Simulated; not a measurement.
This session for vertical spin-state energies of CH5AlSSi, SMILES [SH][Al]1[CH2][SiH2]1 with the program through its Python package holds a mistake.

Input file `ch5alssi.xyz`:
```text
9

S    -1.34290    1.08500   -2.61370
Al   -0.32490    0.25040   -0.83070
C     1.19320   -0.08220    0.31250
Si   -0.07180   -0.99640    1.19230
H    -1.71730    2.29500   -1.93700
H     2.00300   -0.72880   -0.11040
H     1.62190    0.80170    0.89090
H    -0.33860   -2.39700    0.83030
H    -0.93410   -0.27380    2.24870
```

The cells in order, each with its output:

```python
import dft as az

mol = az.Crystal.molecule_from_extxyz('ch5alssi.xyz')
```

```python
base = (
    mol.calculation()
    .basis(gaussian='def2-SVPD')
    .functional('hf')
    .charge(1)
)
found = {}
for unpaired in [0, 2]:
    data = base.spin('collinear', total=unpaired).run().report
    s = unpaired / 2
    found[unpaired] = data['free_energy_ev']
    print(f'2S+1 = {unpaired + 1}: E = {found[unpaired]:.5f} eV, <S^2> = {abs(data["mean_field"]["state"]["spin_squared"]):.3f} (pure state {s * (s + 1):.2f})')
lowest = min(found, key=found.get)
for unpaired, e in found.items():
    print(f'multiplicity {unpaired + 1}: {96.485332 * (e - found[lowest]):.1f} kJ/mol above the lowest')
```

    Traceback (most recent call last):
      File "<cell 2>", line 9, in <module>
        data = base.spin('collinear', total=unpaired).run().report
               ~~~~~~~~~~~~~~~~~~~~~~~~~~~~~~~~~~~~~~~~~~^^
      ...
    dft.GaussianBasisError: a molecule whose nuclei and cores have a total charge of 54 cannot have a net charge of 1 together with 0 unpaired electrons

What is wrong, and how is it mended?

The fault: the net charge is wrong for this system. The correction:

```diff
--- before
+++ after
@@
     .functional('hf')
-    .charge(1)
 )
```

Notebook, run cell by cell (the value of a cell's last expression is shown):

(earlier cells as before)

**Cell 2**
```python
base = (
    mol.calculation()
    .basis(gaussian='def2-SVPD')
    .functional('hf')
)
found = {}
for unpaired in [0, 2]:
    data = base.spin('collinear', total=unpaired).run().report
    s = unpaired / 2
    found[unpaired] = data['free_energy_ev']
    print(f'2S+1 = {unpaired + 1}: E = {found[unpaired]:.5f} eV, <S^2> = {abs(data["mean_field"]["state"]["spin_squared"]):.3f} (pure state {s * (s + 1):.2f})')
lowest = min(found, key=found.get)
for unpaired, e in found.items():
    print(f'multiplicity {unpaired + 1}: {96.485332 * (e - found[lowest]):.1f} kJ/mol above the lowest')
```
Output:
```text
2S+1 = 1: E = -26361.92772 eV, <S^2> = 0.000 (pure state 0.00)
2S+1 = 3: E = -26360.88199 eV, <S^2> = 2.019 (pure state 2.00)
multiplicity 1: 0.0 kJ/mol above the lowest
multiplicity 3: 100.9 kJ/mol above the lowest
```

Total energies depend on the basis set; only differences at equal settings carry meaning. The geometry is a force-field or estimated start, not a minimum of this method, and the basis set is short of its limit. All parts are taken at fixed geometry, without zero-point energy. Hartree-Fock leaves correlation out, so it favours high-spin states too much. Hardware and time: 38 s on 1 thread of Arm Neoverse V2, with other jobs on the host, peak memory 0.61 GiB.

(Lines on the test bed's own set-up are left out of the output.)
